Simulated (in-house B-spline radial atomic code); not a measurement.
# Mc⁺: excited configurations in jj coupling, part 2 of 2

Wanted: excitation energies of Mc⁺ as differences of total energies (ΔSCF).

Calculated with an in-house B-spline radial atomic code; Dirac-Coulomb Hartree-Fock. Wanted: excitation energies of Mc⁺ as differences of total energies (ΔSCF). Earlier steps stand in the parts before.

## Step 5: 1s2 2s2 2p6 3s2 3p6 3d10 4s2 4p6 4d10 4f14 5s2 5p6 5d-4 5d+5 5f14 6s2 6p6 6d10 7s2 7p+2 11f-1

The run's settings:

```ini
Z = 115
electrons = 114.0
configuration = 1s2 2s2 2p6 3s2 3p6 3d10 4s2 4p6 4d10 4f14 5s2 5p6 5d-4 5d+5 5f14 6s2 6p6 6d10 7s2 7p+2 11f-1
hamiltonian = dirac
method = hf
spin_polarised = False
nucleus = fermi
rms_radius = 6.103572572549927
mass_number = 290
atomic_mass = 290.196235
speed_of_light = 137.035999084
```

Results of the run:

```text
status: converged
scf [iteration, energy, orbital gradient]:
  - [1, -50924.1956118, 4.56]
  - [2, -50934.5296496, 0.373]
  - [3, -50934.995103, 0.144]
  - [4, -50935.0544241, 0.0598]
  - [5, -50935.0626737, 0.012]
  - [6, -50935.0633846, 0.0011]
  - [7, -50935.0633935, 4.18e-05]
  - [8, -50935.0633935, 1.08e-05]
  - [9, -50935.0633935, 5.08e-06]
  - [10, -50935.0633935, 4.66e-07]
energy [hartree]: {"total": -50935.0633935, "kinetic": 75000.8277303, "nuclear": -143060.363857, "coulomb": 17832.4315764, "exact_exchange": -707.958842709}
breit [hartree]: {"gaunt": 98.71452, "retardation": -9.876399, "frequency_dependence": -2.863887}
qed [hartree]: {"uehling": -38.01977, "wichmann_kroll": 2.432682}
recoil [hartree]: 0.04439503
orbitals [hartree, bohr; first row names the columns]:
  - ["name", "occ", "eps", "<r>"]
  - ["1s1/2", 2.0, -7609.1259, 0.0093173]
  - ["2s1/2", 2.0, -1577.0318, 0.038162]
  - ["2p1/2", 2.0, -1538.1939, 0.029335]
  - ["2p3/2", 4.0, -1073.13, 0.043263]
  - ["3s1/2", 2.0, -430.59041, 0.10166]
  - ["3p1/2", 2.0, -411.29003, 0.093688]
  - ["3p3/2", 4.0, -297.56804, 0.11843]
  - ["3d3/2", 4.0, -267.20331, 0.10091]
  - ["3d5/2", 6.0, -248.55868, 0.10753]
  - ["4s1/2", 2.0, -127.91562, 0.21834]
  - ["4p1/2", 2.0, -118.30098, 0.21356]
  - ["4p3/2", 4.0, -85.319026, 0.25756]
  - ["4d3/2", 4.0, -70.312904, 0.24878]
  - ["4d5/2", 6.0, -65.102691, 0.26064]
  - ["4f5/2", 6.0, -45.488134, 0.23943]
  - ["4f7/2", 8.0, -43.958152, 0.24476]
  - ["5s1/2", 2.0, -35.967398, 0.43176]
  - ["5p1/2", 2.0, -31.545848, 0.43775]
  - ["5p3/2", 4.0, -21.875066, 0.52087]
  - ["5d3/2", 4.0, -15.378979, 0.54713]
  - ["5d5/2", 5.0, -13.998479, 0.5742]
  - ["5f5/2", 6.0, -6.006466, 0.64242]
  - ["5f7/2", 8.0, -5.6387307, 0.65773]
  - ["6s1/2", 2.0, -8.2766888, 0.86543]
  - ["6p1/2", 2.0, -6.5228392, 0.91433]
  - ["6p3/2", 4.0, -4.2281984, 1.1219]
  - ["6d3/2", 4.0, -1.9867918, 1.3442]
  - ["6d5/2", 6.0, -1.7835888, 1.4331]
  - ["7s1/2", 2.0, -1.5428877, 1.9544]
  - ["7p3/2", 2.0, -0.77108354, 2.8539]
  - ["11f5/2", 1.0, -0.025698039, 55.067]
sum_r [bohr^k]: {"-1": 1245.184, "1": 114.7918, "2": 3498.352}
energy_minus_base [hartree]: 13.2735409
```

Wall time 9.8 s (1 thread, shared host).

## Step 6: 1s2 2s2 2p6 3s2 3p6 3d10 4s2 4p6 4d10 4f14 5s2 5p6 5d10 5f14 6s2 6p6 6d-4 6d+5 6g+1 7s2 7p-2

The run's settings:

```ini
Z = 115
electrons = 114.0
configuration = 1s2 2s2 2p6 3s2 3p6 3d10 4s2 4p6 4d10 4f14 5s2 5p6 5d10 5f14 6s2 6p6 6d-4 6d+5 6g+1 7s2 7p-2
hamiltonian = dirac
method = hf
spin_polarised = False
nucleus = fermi
rms_radius = 6.103572572549927
mass_number = 290
atomic_mass = 290.196235
speed_of_light = 137.035999084
```

Results of the run:

```text
status: converged
scf [iteration, energy, orbital gradient]:
  - [1, -50936.7020659, 4.56]
  - [2, -50946.6544828, 0.377]
  - [3, -50947.2369242, 0.141]
  - [4, -50947.2908995, 0.0584]
  - [5, -50947.299079, 0.0107]
  - [6, -50947.299731, 0.00118]
  - [7, -50947.2997476, 0.000183]
  - [8, -50947.2997491, 8.34e-05]
  - [9, -50947.2997494, 1.03e-05]
  - [10, -50947.2997494, 1.73e-06]
  - [11, -50947.2997494, 6.01e-08]
energy [hartree]: {"total": -50947.2997494, "kinetic": 75013.5382322, "nuclear": -143147.330344, "coulomb": 17896.9444706, "exact_exchange": -710.45210804}
breit [hartree]: {"gaunt": 98.73373, "retardation": -9.87941, "frequency_dependence": -2.862632}
qed [hartree]: {"uehling": -38.01921, "wichmann_kroll": 2.432663}
recoil [hartree]: 0.04436819
orbitals [hartree, bohr; first row names the columns]:
  - ["name", "occ", "eps", "<r>"]
  - ["1s1/2", 2.0, -7608.3654, 0.0093173]
  - ["2s1/2", 2.0, -1576.2792, 0.038163]
  - ["2p1/2", 2.0, -1537.4372, 0.029335]
  - ["2p3/2", 4.0, -1072.386, 0.043264]
  - ["3s1/2", 2.0, -429.87849, 0.10166]
  - ["3p1/2", 2.0, -410.57495, 0.093691]
  - ["3p3/2", 4.0, -296.86372, 0.11844]
  - ["3d3/2", 4.0, -266.48448, 0.10091]
  - ["3d5/2", 6.0, -247.85566, 0.10753]
  - ["4s1/2", 2.0, -127.2422, 0.21836]
  - ["4p1/2", 2.0, -117.62398, 0.21358]
  - ["4p3/2", 4.0, -84.655821, 0.25762]
  - ["4d3/2", 4.0, -69.64019, 0.24886]
  - ["4d5/2", 6.0, -64.453224, 0.26045]
  - ["4f5/2", 6.0, -44.814858, 0.23954]
  - ["4f7/2", 8.0, -43.293628, 0.24489]
  - ["5s1/2", 2.0, -35.385345, 0.43253]
  - ["5p1/2", 2.0, -30.947179, 0.43844]
  - ["5p3/2", 4.0, -21.397441, 0.52256]
  - ["5d3/2", 4.0, -14.835983, 0.54967]
  - ["5d5/2", 6.0, -13.474182, 0.57459]
  - ["5f5/2", 6.0, -5.5140584, 0.64998]
  - ["5f7/2", 8.0, -5.2074988, 0.66427]
  - ["6s1/2", 2.0, -7.8987025, 0.87154]
  - ["6p1/2", 2.0, -6.1772976, 0.92136]
  - ["6p3/2", 4.0, -3.9062514, 1.1388]
  - ["6d3/2", 4.0, -1.7777585, 1.3982]
  - ["6d5/2", 5.0, -1.5635612, 1.4709]
  - ["6g9/2", 1.0, -0.0555734, 21.985]
  - ["7s1/2", 2.0, -1.423351, 1.9909]
  - ["7p1/2", 2.0, -0.99787474, 2.2853]
sum_r [bohr^k]: {"-1": 1245.94, "1": 80.40722, "2": 610.2092}
energy_minus_base [hartree]: 1.0371851
```

It took 7 s on 1 thread, shared host.

## Step 7: 1s2 2s2 2p6 3s2 3p6 3d10 4s2 4p6 4d10 4f14 5s2 5p6 5d-3 5d+6 5f14 6s2 6p6 6d10 7s2 7p-2 11g+1

The run's settings:

```ini
Z = 115
electrons = 114.0
configuration = 1s2 2s2 2p6 3s2 3p6 3d10 4s2 4p6 4d10 4f14 5s2 5p6 5d-3 5d+6 5f14 6s2 6p6 6d10 7s2 7p-2 11g+1
hamiltonian = dirac
method = hf
spin_polarised = False
nucleus = fermi
rms_radius = 6.103572572549927
mass_number = 290
atomic_mass = 290.196235
speed_of_light = 137.035999084
```

Results of the run:

```text
status: converged
scf [iteration, energy, orbital gradient]:
  - [1, -50923.6032586, 4.56]
  - [2, -50933.8069434, 0.361]
  - [3, -50934.2530205, 0.145]
  - [4, -50934.3105729, 0.0595]
  - [5, -50934.3192944, 0.0114]
  - [6, -50934.3199966, 0.00105]
  - [7, -50934.3200102, 0.000138]
  - [8, -50934.320011, 1.9e-05]
  - [9, -50934.320011, 2.44e-06]
  - [10, -50934.320011, 1.15e-06]
energy [hartree]: {"total": -50934.320011, "kinetic": 75000.0713342, "nuclear": -143069.216214, "coulomb": 17843.1364247, "exact_exchange": -708.311555651}
breit [hartree]: {"gaunt": 98.70412, "retardation": -9.876313, "frequency_dependence": -2.863627}
qed [hartree]: {"uehling": -38.02163, "wichmann_kroll": 2.432816}
recoil [hartree]: 0.0443926
orbitals [hartree, bohr; first row names the columns]:
  - ["name", "occ", "eps", "<r>"]
  - ["1s1/2", 2.0, -7609.0641, 0.0093173]
  - ["2s1/2", 2.0, -1576.9713, 0.038162]
  - ["2p1/2", 2.0, -1538.1231, 0.029335]
  - ["2p3/2", 4.0, -1073.0804, 0.043263]
  - ["3s1/2", 2.0, -430.51302, 0.10165]
  - ["3p1/2", 2.0, -411.20924, 0.093687]
  - ["3p3/2", 4.0, -297.49215, 0.11843]
  - ["3d3/2", 4.0, -267.10264, 0.10091]
  - ["3d5/2", 6.0, -248.49497, 0.10752]
  - ["4s1/2", 2.0, -127.83172, 0.21834]
  - ["4p1/2", 2.0, -118.19594, 0.21358]
  - ["4p3/2", 4.0, -85.238725, 0.25755]
  - ["4d3/2", 4.0, -70.18956, 0.24907]
  - ["4d5/2", 6.0, -65.039962, 0.26034]
  - ["4f5/2", 6.0, -45.388746, 0.23938]
  - ["4f7/2", 8.0, -43.881463, 0.24476]
  - ["5s1/2", 2.0, -35.862385, 0.43172]
  - ["5p1/2", 2.0, -31.327708, 0.43723]
  - ["5p3/2", 4.0, -21.833784, 0.52085]
  - ["5d3/2", 3.0, -15.253758, 0.54978]
  - ["5d5/2", 6.0, -13.902758, 0.57099]
  - ["5f5/2", 6.0, -5.8104579, 0.64361]
  - ["5f7/2", 8.0, -5.5901903, 0.65591]
  - ["6s1/2", 2.0, -8.1569483, 0.86499]
  - ["6p1/2", 2.0, -6.3957054, 0.91317]
  - ["6p3/2", 4.0, -4.1052368, 1.125]
  - ["6d3/2", 4.0, -1.8845761, 1.3697]
  - ["6d5/2", 6.0, -1.6719358, 1.4401]
  - ["7s1/2", 2.0, -1.4913235, 1.9637]
  - ["7p1/2", 2.0, -1.0489752, 2.2587]
  - ["11g9/2", 1.0, -0.016533973, 85.719]
sum_r [bohr^k]: {"-1": 1245.261, "1": 144.4313, "2": 8319.232}
energy_minus_base [hartree]: 14.0169235
```

Wall time 14 s (1 thread, shared host).

## Step 8: The excitation energies

This closing draws on all 2 parts.

| net move | configuration | energy above the reference (eV) | largest <r> (bohr) |
| --- | --- | --- | --- |
| 2×7p1/2 → 10g9/2, 7p3/2 | 1s2 2s2 2p6 3s2 3p6 3d10 4s2 4p6 4d10 4f14 5s2 5p6 5d10 5f14 6s2 6p6 6d10 7s2 7p+1 10g+1 | 24.730 | 69.9 |
| 6d5/2 → 6g9/2 | 1s2 2s2 2p6 3s2 3p6 3d10 4s2 4p6 4d10 4f14 5s2 5p6 5d10 5f14 6s2 6p6 6d-4 6d+5 6g+1 7s2 7p-2 | 28.223 | 22.0 |
| 6d3/2 → 7d3/2 | 1s2 2s2 2p6 3s2 3p6 3d10 4s2 4p6 4d10 4f14 5s2 5p6 5d10 5f14 6s2 6p6 6d-3 6d+6 7s2 7p-2 7d-1 | 29.110 | 5.52 |
| 6d5/2, 7p1/2 → 10d3/2, 7p3/2 | 1s2 2s2 2p6 3s2 3p6 3d10 4s2 4p6 4d10 4f14 5s2 5p6 5d10 5f14 6s2 6p6 6d-4 6d+5 7s2 7p-1 7p+1 10d-1 | 35.862 | 26.3 |
| 5d5/2, 2×7p1/2 → 11f5/2, 2×7p3/2 | 1s2 2s2 2p6 3s2 3p6 3d10 4s2 4p6 4d10 4f14 5s2 5p6 5d-4 5d+5 5f14 6s2 6p6 6d10 7s2 7p+2 11f-1 | 361.19 | 55.1 |
| 5d3/2 → 11g9/2 | 1s2 2s2 2p6 3s2 3p6 3d10 4s2 4p6 4d10 4f14 5s2 5p6 5d-3 5d+6 5f14 6s2 6p6 6d10 7s2 7p-2 11g+1 | 381.42 | 85.7 |

**Reading.** The energies run from 24.730 eV (2×7p1/2 → 10g9/2, 7p3/2) to 381.42 eV (5d3/2 → 11g9/2). Koopmans' estimate of the ionisation threshold is 18.258 eV; 6 configurations exceed it by over 2 % and could autoionise. Two partly filled shells share a symmetry and can mix in the average, which may lower the energy, for: 6d3/2 → 7d3/2. These are averages over configurations, without correlation, not spectroscopic levels.
